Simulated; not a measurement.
# ZrSi3O8: the cell at several levels of theory, part 3 of 3

The system is ZrSi3O8 built on the tetragonal host prototype, a generated structure that needn't be the ground state.

Plane waves. The steps go on from the part before.

### 4 PBEsol: cell and atoms

The cell of step 2 is the starting point.

The input, input.yaml:

```yaml
crystal:
  lattice:
    - [3.5522645304, 0.0, 0.0]
    - [0.0, 5.7717104763, 0.0]
    - [0.0, 0.0, 6.3640899572]
  atoms:
    - { symbol: Zr, position: [0.5, 0.0, 0.5496666188] }
    - { symbol: Si, position: [0.0, 0.7470120495, -0.0760466324] }
    - { symbol: O, position: [0.5, 0.7071427246, 0.4142487356] }
    - { symbol: O, position: [0.0, 0.0, 0.0703186125] }
    - { symbol: O, position: [0.0, 0.0, 0.7018380584] }
    - { symbol: O, position: [0.5, 0.7320849543, 0.8332722427] }
    - { symbol: Si, position: [0.5, 0.5, 0.5958542113] }
    - { symbol: Si, position: [0.0, 0.2529879505, -0.0760466324] }
    - { symbol: O, position: [0.5, 0.2928572754, 0.4142487356] }
    - { symbol: O, position: [0.0, 0.5, 0.0642555908] }
    - { symbol: O, position: [0.0, 0.5, 0.6751182165] }
    - { symbol: O, position: [0.5, 0.2679150457, 0.8332722427] }
kpoints:
  mp_grid: { grid: [6, 4, 4] }
hamiltonian:
  xc: pbesol
scf:
  occupations: { method: fermi_dirac, width: 0.02 }
relax:
  f_tol: 0.005
  cell: {}
```

The program printed:

```text
Engine: dft, x86_64-unknown-linux-gnu
Pseudopotentials: kind: paw
Pseudopotential: Zr, paw, valence charge 12, recommended cutoff 420 eV (normal), Zr.paw
Pseudopotential: Si, paw, valence charge 4, recommended cutoff 420 eV (normal), Si.paw
Pseudopotential: O, paw, valence charge 6, recommended cutoff 420 eV (normal), O.paw
Functional definition: PBEsol
  exchange = pbesol_x
  correlation = pbesol_c
Crystal: 12 atoms, lattice volume = 130.481 Å³
Basis set: ecut = 420 eV, 2545 PW (Γ), exchange–correlation on 48×80×90 points (8 copies of the dense FFT grid, shifted against one another)
Bands: 48, of which v1, the nominal top of the filled ones, is band 36 counted from 1 (35 counted from 0)
Symmetry: 4 space group operations
Space group: Pmm2 (ITA 25), of the structure as read, at distance tolerance 5.1e-5 Å
k-points: 36 of 96 (time reversal used)
Non-local potential: Zr, projectors of the file, l = 0: 3, l = 1: 2, l = 2: 2, l = 3: 2
Non-local potential: Si, projectors of the file, l = 0: 2, l = 1: 2, l = 2: 2
Non-local potential: O, projectors of the file, l = 0: 2, l = 1: 2, l = 2: 1
PAW form: soft (Blöchl's): semilocal exchange-correlation on the pseudo side does not see the compensation charge
PAW frozen core: Zr, regenerated for the run's functional, and the local potential with it (the file was generated under x = pbe(κ = 0.804, μ = 0.2195149727645171), c = pbe(β = 0.06672455060314922))
PAW frozen core: Si, regenerated for the run's functional, and the local potential with it (the file was generated under x = pbe(κ = 0.804, μ = 0.2195149727645171), c = pbe(β = 0.06672455060314922))
PAW frozen core: O, regenerated for the run's functional, and the local potential with it (the file was generated under x = pbe(κ = 0.804, μ = 0.2195149727645171), c = pbe(β = 0.06672455060314922))
PAW one-centre angular grid: Zr, 590 points (default); XC on 64 Gauss nodes
PAW one-centre angular grid: Si, 110 points (default); XC on 64 Gauss nodes
PAW one-centre angular grid: O, 110 points (default); XC on 64 Gauss nodes
Initial density: superposition of atomic densities (neutral atoms: chi_scale 0, normalization atom), corrected by the library's trained network
Initial wavefunctions: pseudopotential atomic-orbital guess
Functional: x = pbesol(κ = 0.804, μ = 0.12345679012345678), c = pbesol(β = 0.046)
SCF iter   1: F=—  HF=-10490.799127 eV  |F-HF|=—  |Δ(HF+E_count)|=         —  Δρ=1.55e-2  dr2=2.52e-1  ethr=1.77e-3  ⟨swp⟩=7.6  Hψ=8283  notcnv=0  defer=18
preconditioner: auto → Resta (q_TF=auto, 2.471 Å⁻¹)  ε∞=3.9  [insulator: Δε(μ)=3.693 eV  Ē_g=15.964 eV  σ=0.020 eV  W_gap=1.00  n_scr=38 (ndim 8)  ℏωp=27.2 eV  f_vac=0.069  D(μ)=0.00/eV (n_scr^D=0)  ε∞_Penn≈3.9]
SCF iter   2: F=—  HF=-10490.732619 eV  |F-HF|=—  |Δ(HF+E_count)|=   6.65e-2  Δρ=3.13e-3  dr2=8.36e-3  ethr=3.50e-4  ⟨swp⟩=2.3  Hψ=3097  notcnv=0  defer=166
SCF iter   3: F=—  HF=-10490.732145 eV  |F-HF|=—  |Δ(HF+E_count)|=   4.74e-4  Δρ=1.53e-3  dr2=1.96e-3  ethr=1.16e-5  ⟨swp⟩=2.0  Hψ=2620  notcnv=0  defer=166
SCF iter   4: F=—  HF=-10490.732433 eV  |F-HF|=—  |Δ(HF+E_count)|=   2.88e-4  Δρ=7.54e-4  dr2=7.27e-4  ethr=2.72e-6  ⟨swp⟩=2.0  Hψ=2642  notcnv=0  defer=166
SCF iter   5: F=—  HF=-10490.732384 eV  |F-HF|=—  |Δ(HF+E_count)|=   4.91e-5  Δρ=1.50e-4  dr2=2.91e-5  ethr=1.01e-6  ⟨swp⟩=2.2  Hψ=2319  notcnv=0  defer=166
SCF iter   6: F=—  HF=-10490.732391 eV  |F-HF|=—  |Δ(HF+E_count)|=   7.57e-6  Δρ=9.09e-5  dr2=9.70e-6  ethr=4.05e-8  ⟨swp⟩=2.0  Hψ=2649  notcnv=0  defer=166
SCF iter   7: F=—  HF=-10490.732393 eV  |F-HF|=—  |Δ(HF+E_count)|=   1.13e-6  Δρ=1.96e-5  dr2=5.94e-7  ethr=1.35e-8  ⟨swp⟩=2.0  Hψ=2566  notcnv=0  defer=166
SCF iter   8: F=-10490.732393 eV  HF=-10490.732393 eV  |F-HF|=2.41e-8  |Δ(HF+E_count)|=   6.03e-7  Δρ=6.68e-6  dr2=6.79e-8  ethr=1.39e-10  ⟨swp⟩=5.0  Hψ=6500  notcnv=0
SCF 1 converged in 8 iterations: F = -10490.732393 eV  dr2 = 6.79e-8
relax step   1: F+E_penalty+E_count = -10490.73239319 eV  Δ(F+E_penalty+E_count) = +0.000e0 eV  max|allowed force component| = 2.206e-1 eV/Å  Δτ_max = 0.0000 Å  P = -4.821 GPa  Ω = 130.481 Å³  (8 SCF iters, dr2 threshold 1.00e-7 eV, accepted)
[... from here on, the SCF cycles and remarks between the steps are left out ...]
relax step   2: F+E_penalty+E_count = -10490.82508850 eV  Δ(F+E_penalty+E_count) = -9.270e-2 eV  max|allowed force component| = 2.774e-1 eV/Å  Δτ_max = 0.0794 Å  P = -1.280 GPa  Ω = 124.138 Å³  energy of the carried Pulay correction = +3.198e-2 eV  (7 SCF iters, dr2 threshold 1.20e-6 eV, accepted)
relax step   3: F+E_penalty+E_count = -10490.85764580 eV  Δ(F+E_penalty+E_count) = -3.256e-2 eV  max|allowed force component| = 2.987e-1 eV/Å  Δτ_max = 0.0435 Å  P = +0.840 GPa  Ω = 120.659 Å³  energy of the carried Pulay correction = +5.020e-2 eV  (7 SCF iters, dr2 threshold 1.20e-6 eV, accepted)
relax step   4: F+E_penalty+E_count = -10490.86445484 eV  Δ(F+E_penalty+E_count) = -6.809e-3 eV  max|allowed force component| = 1.496e-1 eV/Å  Δτ_max = 0.0143 Å  P = +0.644 GPa  Ω = 120.421 Å³  energy of the carried Pulay correction = +5.147e-2 eV  (5 SCF iters, dr2 threshold 1.20e-6 eV, accepted)
relax step   5: F+E_penalty+E_count = -10490.86471387 eV  Δ(F+E_penalty+E_count) = -2.590e-4 eV  max|allowed force component| = 4.262e-1 eV/Å  Δτ_max = 0.0383 Å  P = -0.533 GPa  Ω = 119.868 Å³  energy of the carried Pulay correction = +5.442e-2 eV  (6 SCF iters, dr2 threshold 1.20e-6 eV, rejected (line search))
relax step   6: F+E_penalty+E_count = -10490.86875658 eV  Δ(F+E_penalty+E_count) = -4.302e-3 eV  max|allowed force component| = 4.204e-2 eV/Å  Δτ_max = 0.0186 Å  P = -0.038 GPa  Ω = 120.201 Å³  energy of the carried Pulay correction = +5.264e-2 eV  (11 SCF iters, accepted)
relax step   7: F+E_penalty+E_count = -10490.87469686 eV  Δ(F+E_penalty+E_count) = -5.940e-3 eV  max|allowed force component| = 4.093e-2 eV/Å  Δτ_max = 0.0239 Å  P = +0.077 GPa  Ω = 119.298 Å³  energy of the carried Pulay correction = +5.747e-2 eV  (6 SCF iters, dr2 threshold 1.10e-7 eV, accepted)
relax step   8: F+E_penalty+E_count = -10490.87667564 eV  Δ(F+E_penalty+E_count) = -1.979e-3 eV  max|allowed force component| = 2.223e-2 eV/Å  Δτ_max = 0.0062 Å  P = +0.038 GPa  Ω = 118.968 Å³  energy of the carried Pulay correction = +5.924e-2 eV  (6 SCF iters, dr2 threshold 2.48e-7 eV, accepted)
relax step   9: F+E_penalty+E_count = -10490.87699925 eV  Δ(F+E_penalty+E_count) = -3.236e-4 eV  max|allowed force component| = 6.692e-3 eV/Å  Δτ_max = 0.0023 Å  P = -0.028 GPa  Ω = 118.917 Å³  energy of the carried Pulay correction = +5.952e-2 eV  (6 SCF iters, dr2 threshold 3.09e-8 eV, accepted)
relax step  10: F+E_penalty+E_count = -10490.87703993 eV  Δ(F+E_penalty+E_count) = -4.068e-5 eV  max|allowed force component| = 4.446e-3 eV/Å  Δτ_max = 0.0005 Å  P = +0.010 GPa  Ω = 118.910 Å³  energy of the carried Pulay correction = +5.956e-2 eV  (6 SCF iters, dr2 threshold 2.80e-9 eV, accepted)
relax step  11: F+E_penalty+E_count = -10490.84743830 eV  Δ(F+E_penalty+E_count) = +2.960e-2 eV  max|allowed force component| = 6.513e-3 eV/Å  Δτ_max = 0.0000 Å  P = -0.494 GPa  Ω = 118.910 Å³  stress off target by 7.18e-1 GPa  SCF on the basis re-selected at this cell (its energy is not comparable with the rows above)  (7 SCF iters)
relax step  12: F+E_penalty+E_count = -10490.85444942 eV  Δ(F+E_penalty+E_count) = -7.011e-3 eV  max|allowed force component| = 1.493e-2 eV/Å  Δτ_max = 0.0178 Å  P = -0.327 GPa  Ω = 118.141 Å³  energy of the carried Pulay correction = +4.146e-3 eV  (6 SCF iters, dr2 threshold 1.20e-6 eV, accepted)
relax step  13: F+E_penalty+E_count = -10490.85989316 eV  Δ(F+E_penalty+E_count) = -5.444e-3 eV  max|allowed force component| = 3.734e-2 eV/Å  Δτ_max = 0.0159 Å  P = +0.008 GPa  Ω = 117.378 Å³  energy of the carried Pulay correction = +8.186e-3 eV  (6 SCF iters, dr2 threshold 5.14e-7 eV, accepted)
relax step  14: F+E_penalty+E_count = -10490.86277329 eV  Δ(F+E_penalty+E_count) = -2.880e-3 eV  max|allowed force component| = 2.706e-2 eV/Å  Δτ_max = 0.0151 Å  P = -0.092 GPa  Ω = 116.872 Å³  energy of the carried Pulay correction = +1.084e-2 eV  (6 SCF iters, dr2 threshold 8.71e-8 eV, accepted)
relax step  15: F+E_penalty+E_count = -10490.86252044 eV  Δ(F+E_penalty+E_count) = +2.529e-4 eV  max|allowed force component| = 5.713e-3 eV/Å  Δτ_max = 0.0037 Å  P = +0.013 GPa  Ω = 116.940 Å³  energy of the carried Pulay correction = +1.048e-2 eV  (6 SCF iters, dr2 threshold 9.76e-8 eV, accepted)
relax step  16: F+E_penalty+E_count = -10490.86241688 eV  Δ(F+E_penalty+E_count) = +1.036e-4 eV  max|allowed force component| = 3.064e-3 eV/Å  Δτ_max = 0.0005 Å  P = -0.005 GPa  Ω = 116.962 Å³  energy of the carried Pulay correction = +1.037e-2 eV  (6 SCF iters, dr2 threshold 2.04e-9 eV, accepted)
relax step  17: F+E_penalty+E_count = -10490.85335795 eV  Δ(F+E_penalty+E_count) = +9.059e-3 eV  max|allowed force component| = 3.065e-3 eV/Å  Δτ_max = 0.0000 Å  P = -0.096 GPa  Ω = 116.962 Å³  stress off target by 1.95e-1 GPa  SCF on the basis re-selected at this cell (its energy is not comparable with the rows above)  (6 SCF iters)
relax step  18: F+E_penalty+E_count = -10490.85643053 eV  Δ(F+E_penalty+E_count) = -3.073e-3 eV  max|allowed force component| = 3.685e-2 eV/Å  Δτ_max = 0.0128 Å  P = +0.012 GPa  Ω = 116.445 Å³  energy of the carried Pulay correction = +2.823e-3 eV  (6 SCF iters, dr2 threshold 9.51e-8 eV, accepted)
relax step  19: F+E_penalty+E_count = -10490.85628852 eV  Δ(F+E_penalty+E_count) = +1.420e-4 eV  max|allowed force component| = 6.398e-3 eV/Å  Δτ_max = 0.0019 Å  P = +0.009 GPa  Ω = 116.482 Å³  energy of the carried Pulay correction = +2.627e-3 eV  (6 SCF iters, dr2 threshold 8.49e-8 eV, accepted)
relax step  20: F+E_penalty+E_count = -10490.85616190 eV  Δ(F+E_penalty+E_count) = +1.266e-4 eV  max|allowed force component| = 1.675e-3 eV/Å  Δτ_max = 0.0009 Å  P = +0.004 GPa  Ω = 116.506 Å³  energy of the carried Pulay correction = +2.495e-3 eV  (6 SCF iters, dr2 threshold 2.56e-9 eV, accepted)
relax step  21: F+E_penalty+E_count = -10490.85352430 eV  Δ(F+E_penalty+E_count) = +2.638e-3 eV  max|allowed force component| = 1.613e-3 eV/Å  Δτ_max = 0.0000 Å  P = -0.011 GPa  Ω = 116.506 Å³  stress off target by 3.99e-2 GPa  SCF on the basis re-selected at this cell (its energy is not comparable with the rows above)  (8 SCF iters)
basis re-selected at this cell: Δ(F+E_penalty+E_count) = +2.638e-3 eV, ΔP = -0.015 GPa vs the last step (what re-selecting the basis moved, of the pressure what is left beyond the Pulay correction that the steps carried, after the strain that the cell walked since its last selection, with what the two solves' SCF thresholds leave and, on support functions, any second-order correction that the steps lacked; it is no measure of the basis error at this ecutwfc). This SCF's stress stands 3.99e-2 GPa from its target on what of the cell is left free (relax.cell.stress_tol is 5.00e-2 GPa) and its largest allowed force component is 1.61e-3 eV/Å (relax.f_tol is 5.00e-3 eV/Å): within both
SCF converged after 8 iterations
Free energy (F): -10490.853524 eV
Harris-Foulkes:  -10490.853524 eV  (|F-HF|=1.82e-12)
Internal energy: -10490.853524 eV  (E = F + TS)
E sigma→0 (E₀):  -10490.853524 eV
Fermi energy:    10.291671 eV
--- Per-component energies (eV) ---
  E_band       = -97.545075
  E_kinetic    = 1894.160561
  E_local      = -3603.995445  (includes V_loc(G=0)·N_el)
  E_nonlocal   = 530.775853
  E_hartree    = 1275.391531
  E_xc         = -916.591338
  E_vxc        = -1091.816215  (∫ρ·V_xc dr)
  E_paw        = -5617.981824  (= ΣΔE_a)
  E_vpaw       = -377.472865  (= ΣTr[D̂ρ^β])
  E_aug_tail   = 0.019974  (compensation charges beyond the density's cutoff)
  E_ewald      = -4053.175543
  E_core_change = 0.542706  (= ΣΔE_core)
  E_smearing   = -0.000000  (= −TS)
  E_closure    = -0.000000  (closes the sum)
  Σ components = -10490.853524   (vs F -10490.853524, Δ=0.00e0)
--- Forces (eV/Å), atoms counted from 1 ---
  atom   1  Zr     0.00000000    -0.00000000     0.00161322
  atom   2  Si     0.00000000     0.00016430    -0.00117509
  atom   3  O      0.00000000    -0.00080631    -0.00157199
  atom   4  O      0.00000000     0.00000000     0.00091445
  atom   5  O     -0.00000000    -0.00000000     0.00015089
  atom   6  O      0.00000000     0.00138414     0.00001816
  atom   7  Si    -0.00000000    -0.00000000     0.00087309
  atom   8  Si     0.00000000    -0.00016430    -0.00117509
  atom   9  O      0.00000000     0.00080631    -0.00157199
  atom  10  O      0.00000000     0.00000000     0.00143499
  atom  11  O     -0.00000000    -0.00000000     0.00047097
  atom  12  O      0.00000000    -0.00138414     0.00001816
  max |Σ_I F_I| component: 2.40e-7 eV/Å
--- Stress (GPa, compression-positive) ---
       -0.005034       0.000000       0.000000
        0.000000       0.011371       0.000000
        0.000000       0.000000      -0.039867
  P = ⅓ Tr σ = -0.0112 GPa (-0.112 kbar)
--- Band table (eV; the first three rows and the last of 36) ---
  k-point 0: bands = ["-38.5281", "-17.3879", "-17.0768", "-16.7461", "-12.3007", "-10.3321", "-10.0566", "-9.3444", "-8.9743", "-8.6666", "-8.5521", "-7.1728", "0.6928", "0.7234", "1.6828", "2.1166", "2.7159", "2.7274", "3.0521", "3.2297", "3.7458", "3.9180", "4.9341", "4.9943", "5.5072", "5.5802", "5.9536", "6.4552", "6.5272", "6.9102", "6.9323", "7.2554", "7.6038", "7.9250", "8.1310", "8.4429", "12.0935", "13.0684", "14.0535", "14.1522", "14.7636", "15.3844", "16.1765", "16.8225", "16.9006", "18.1370", "18.6267", "18.8061"]
[... 3 lines left out ...]
--- Relaxed structure (18 steps of the walk, 17 accepted, 3 SCFs on fresh bases) ---
  F+E_penalty+E_count = -10490.85352430 eV   max|allowed force component| = 1.613e-3 eV/Å   (the final SCF, on the basis selected at the relaxed cell)
  cell:  # Å, volume = 116.5064 Å³
    - [3.517141481718678, 0.0, 0.0]
    - [0.0, 5.775950392242191, 0.0]
    - [0.0, 0.0, 5.7350423320325765]
  atoms:
    - { symbol: Zr, position: [0.5, 2.8226064155077566e-20, 0.5242086046385213] }
    - { symbol: Si, position: [-8.118425441960576e-37, 0.7466641086031011, -0.06136974041938101] }
    - { symbol: O, position: [0.5, 0.7052195394828856, 0.38355269074072695] }
    - { symbol: O, position: [-2.6226043927724777e-35, 2.8226064155077566e-20, 0.1083750162677018] }
    - { symbol: O, position: [-2.6226043927724777e-35, 2.8226064155077566e-20, 0.7022166025077763] }
    - { symbol: O, position: [0.5, 0.7330064766408606, 0.8400257541085488] }
    - { symbol: Si, position: [0.5, 0.5000000000000001, 0.5838365618608833] }
    - { symbol: Si, position: [4.270997732509687e-36, 0.2533358913968989, -0.06136974041938101] }
    - { symbol: O, position: [0.5, 0.2947804605171142, 0.38355269074072695] }
    - { symbol: O, position: [-2.6226043927724777e-35, 0.5000000000000001, 0.0894726084881042] }
    - { symbol: O, position: [-2.6226043927724777e-35, 0.5000000000000001, 0.6674731974772241] }
    - { symbol: O, position: [0.5, 0.2669935233591394, 0.8400257541085488] }
```

It took 2.5 min on 1 × NVIDIA H100 80GB HBM3 with 2 threads of AMD EPYC 7R13 (Zen 3), shared host; peak host memory 1.3 GiB.

The steps:

```csv
step,energy change (meV/atom),largest force (eV/Å),pressure (GPa),volume (Å³/atom)
1,0.0,0.2206,-4.82,10.873
2,-7.7,0.2774,-1.28,10.345
3,-10.4,0.2987,0.84,10.055
4,-11.0,0.1496,0.64,10.035
5*,-11.0,0.4262,-0.53,9.989
6,-11.4,0.0420,-0.04,10.017
7,-11.9,0.0409,0.08,9.941
8,-12.0,0.0222,0.04,9.914
9,-12.1,0.0067,-0.03,9.910
10,-12.1,0.0044,0.01,9.909
11,-9.6,0.0065,-0.49,9.909
12,-10.2,0.0149,-0.33,9.845
13,-10.6,0.0373,0.01,9.782
14,-10.9,0.0271,-0.09,9.739
15,-10.8,0.0057,0.01,9.745
16,-10.8,0.0031,0.00,9.747
17,-10.1,0.0031,-0.10,9.747
18,-10.3,0.0369,0.01,9.704
19,-10.3,0.0064,0.01,9.707
20,-10.3,0.0017,0.00,9.709
21,-10.1,0.0016,-0.01,9.709
```

A star marks a trial step that the optimiser took back.

Steps 11, 17, 21 solve the same cell on a plane-wave basis chosen anew, so the energy can jump there without a move.

The table lists every geometry solved, with passes on a fresh basis, whose energies don't compare exactly with the rows above.

Edges and angles are those of the input's own cell, so that the axes keep their names.

```
                       before   after    change
                a (Å)   3.552   3.517   -0.99 %
                b (Å)   5.772   5.776   +0.07 %
                c (Å)   6.364   5.735   -9.88 %
                α (°)  90.000  90.000   +0.00 %
                β (°)  90.000  90.000   +0.00 %
                γ (°)  90.000  90.000   +0.00 %
     volume (Å³/atom)  10.873   9.709  -10.71 %
shortest distance (Å)   1.663   1.651   -0.74 %
          space group    Pmm2    Pmm2      same
```

### 5 The cells side by side

This closing draws on all 3 parts.

| level | a (Å) | b (Å) | c (Å) | volume (Å³/atom) | space group | SCF geometries |
| --- | --- | --- | --- | --- | --- | --- |
| PBE | 3.552 | 5.772 | 6.364 | 10.873 | Pmm2 | 57 |
| r2SCAN | 3.470 | 5.813 | 5.746 | 9.658 | Pmm2 | 15 |
| PBEsol | 3.517 | 5.776 | 5.735 | 9.709 | Pmm2 | 21 |

What this shows: The first relaxation changed the volume by +51.8 % from the start. r2SCAN gives the smallest cell and PBE the largest; they differ by 12.6 % in volume, a mean of 4.0 % in length. The meshes differ: PBE 8×4×6, r2SCAN 6×4×4, PBEsol 6×4×4.
